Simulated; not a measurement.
# AlSiNH6O (SMILES O[SiH2][NH][AlH2]): HSE06/6-31G(d) (spherical functions)

Aim: the vertical singlet–triplet gap of AlSiNH6O at HSE06/6-31G* (spherical functions), from 2 runs. 

Program for the calculation: unnamed code.

130 further runs of the same task are left out: 130 set aside as unsound or not needed. Runs told in other sessions of the task aren't counted.

## (1) The system as given

AlSiNH6O has 10 atoms, charge 0, and is taken as a singlet. As SMILES, `O[SiH2][NH][AlH2]`. Geometry: relaxed at PBE0-D4/def2-TZVP. This is one conformer, not always the lowest.

Bond lengths: O1–Si2 1.650 Å, Si2–N3 1.711 Å, N3–Al4 1.785 Å, O1–H5 0.958 Å, Si2–H6 1.486 Å, Si2–H7 1.491 Å, N3–H8 1.013 Å, Al4–H9 1.580 Å, Al4–H10 1.583 Å. Some angles: O1–Si2–N3 109.6°, Si2–N3–Al4 128.8°, O1–Si2–H6 111.3°, O1–Si2–H7 107.7°, N3–Si2–H6 106.5°, N3–Si2–H7 112.1°, Si2–O1–H5 117.1°, Si2–N3–H8 114.7°, Al4–N3–H8 116.5°, N3–Al4–H9 118.3°.

## (2) The energy at HSE06/6-31G(d) (spherical functions)

Contents of run.yaml:

```yaml
crystal:
  periodic: [false, false, false]
  atoms:
    - {symbol: O, position_ang: [-1.817400, -0.693800, -1.056500]}
    - {symbol: Si, position_ang: [-0.576600, 0.373900, -0.851600]}
    - {symbol: N, position_ang: [0.693300, -0.382300, 0.009600]}
    - {symbol: Al, position_ang: [1.233300, -0.094800, 1.686300]}
    - {symbol: H, position_ang: [-2.399800, -0.547900, -1.803100]}
    - {symbol: H, position_ang: [-1.000200, 1.543800, -0.039500]}
    - {symbol: H, position_ang: [-0.142800, 0.831300, -2.203200]}
    - {symbol: H, position_ang: [1.159400, -1.127800, -0.493000]}
    - {symbol: H, position_ang: [0.508400, 1.030600, 2.525200]}
    - {symbol: H, position_ang: [2.425400, -0.984200, 2.228700]}
basis:
  gaussian:
    orbitals: 6-31G_st_-spherical.json
hamiltonian:
  xc: {name: HSE06}
accuracy: high
output: {orbitals: {seedname: orbitals}}
```

The basis set 6-31G* is read from a file made from the Basis Set Exchange's data (not shown).

Run with:

```
$ dft run run.yaml --threads 1 --pin off --max-ram 3480MiB --events-out events.jsonl --progress --plain --runs-dir runs
```

Output:

```text
Warning: RAYON_NUM_THREADS=1 ignored (pool sized by the plan → 1); use --threads N
Functional definition: HSE06
  name "HSE06"
  parameter a = 0.25
  parameter omega = 0.11/bohr
  exchange = pbe_x - a*pbe_x_sr(omega) + a*exact_x_sr(omega)
  correlation = pbe_c
1750 factors; integrals over basis functions are off by at most 4.4e-9 eV
119 factors; integrals over basis functions are off by at most 1.2e-9 eV
mean field evaluation 1: about -18089.5073 eV, gradient 7.1e1 eV
mean field evaluation 2: about -18061.4917 eV, gradient 1.2e2 eV
mean field evaluation 4: about -18098.8765 eV, gradient 9.8e0 eV
mean field evaluation 8: about -18099.2743 eV, gradient 7.9e-1 eV
mean field evaluation 16: about -18099.2763 eV, gradient 4.5e-5 eV
mean field -18099.27630539 eV, -665.1361360930 hartree, gradient 6.6e-8 eV, S^2 0.000000; 0 other end points of the search recorded, 0 dependent functions left out
reference -18099.27631017 eV, -665.1361362685 hartree; 24, 24 occupied and 52, 52 virtual orbitals, 1750 factors
Total energy: -18099.27631017 eV, -665.1361362685 hartree
```

It took 7.8 s on 1 thread of Arm Neoverse V2, shared host; peak memory 0.26 GiB.

## (3) The triplet

Contents of in.yaml:

```yaml
basis:
  gaussian:
    orbitals: 6-31G_st_-spherical.json
crystal:
  periodic: [false, false, false]
  atoms:
    - symbol: O
      position_ang: [-1.817400, -0.693800, -1.056500]
    - symbol: Si
      position_ang: [-0.576600, 0.373900, -0.851600]
    - symbol: "N"
      position_ang: [0.693300, -0.382300, 0.009600]
    - symbol: Al
      position_ang: [1.233300, -0.094800, 1.686300]
    - symbol: H
      position_ang: [-2.399800, -0.547900, -1.803100]
    - symbol: H
      position_ang: [-1.000200, 1.543800, -0.039500]
    - symbol: H
      position_ang: [-0.142800, 0.831300, -2.203200]
    - symbol: H
      position_ang: [1.159400, -1.127800, -0.493000]
    - symbol: H
      position_ang: [0.508400, 1.030600, 2.525200]
    - symbol: H
      position_ang: [2.425400, -0.984200, 2.228700]
magnetization:
  spin_polarized: true
  initial_magnetization: 2
hamiltonian:
  xc: {name: HSE06}
accuracy: high
output: {orbitals: {seedname: orbitals}}
```

The basis set 6-31G* is read from a file made from the Basis Set Exchange's data (not shown).

Run with:

```
$ dft run in.yaml --threads 1 --pin off --max-ram 3480MiB --events-out events.jsonl --progress --plain --runs-dir runs
```

Output:

```text
Warning: RAYON_NUM_THREADS=1 ignored (pool sized by the plan → 1); use --threads N
[... 6 set-up lines as earlier in the session ...]
1750 factors; integrals over basis functions are off by at most 4.4e-9 eV
119 factors; integrals over basis functions are off by at most 1.2e-9 eV
mean field evaluation 1: about -18083.3783 eV, gradient 5.1e1 eV
mean field evaluation 2: about -18031.4636 eV, gradient 9.8e1 eV
mean field evaluation 4: about -18090.5524 eV, gradient 2.4e1 eV
mean field evaluation 8: about -18093.8063 eV, gradient 3.4e0 eV
mean field evaluation 16: about -18093.9218 eV, gradient 2.7e-2 eV
mean field evaluation 32: about -18093.9218 eV, gradient 3.0e-8 eV
mean field -18093.92184610 eV, -664.9393633435 hartree, gradient 3.0e-8 eV, S^2 2.005968; 3 other end points of the search recorded, 0 dependent functions left out
reference -18093.92185086 eV, -664.9393635184 hartree; 25, 23 occupied and 51, 53 virtual orbitals, 1750 factors
Total energy: -18093.92185086 eV, -664.9393635184 hartree
```

It took 24 s on 1 thread of Arm Neoverse V2, shared host; peak memory 0.4 GiB.

## (4) What came out

At HSE06/6-31G* (spherical functions):

```
                                        quantity          value
                           singlet: total energy  -665.13614 Eh
                            singlet: HOMO energy       -7.40 eV
                            singlet: LUMO energy       -1.14 eV
                          singlet: HOMO–LUMO gap        6.26 eV
                           triplet: total energy  -664.93936 Eh
     triplet: HOMO energy (highest over α and β)       -2.48 eV
                                   triplet: ⟨S²⟩          2.006
vertical energy of the triplet above the singlet       5.354 eV
```

What this shows: At this shape the triplet lies 5.35 eV (517 kJ/mol) above the singlet.
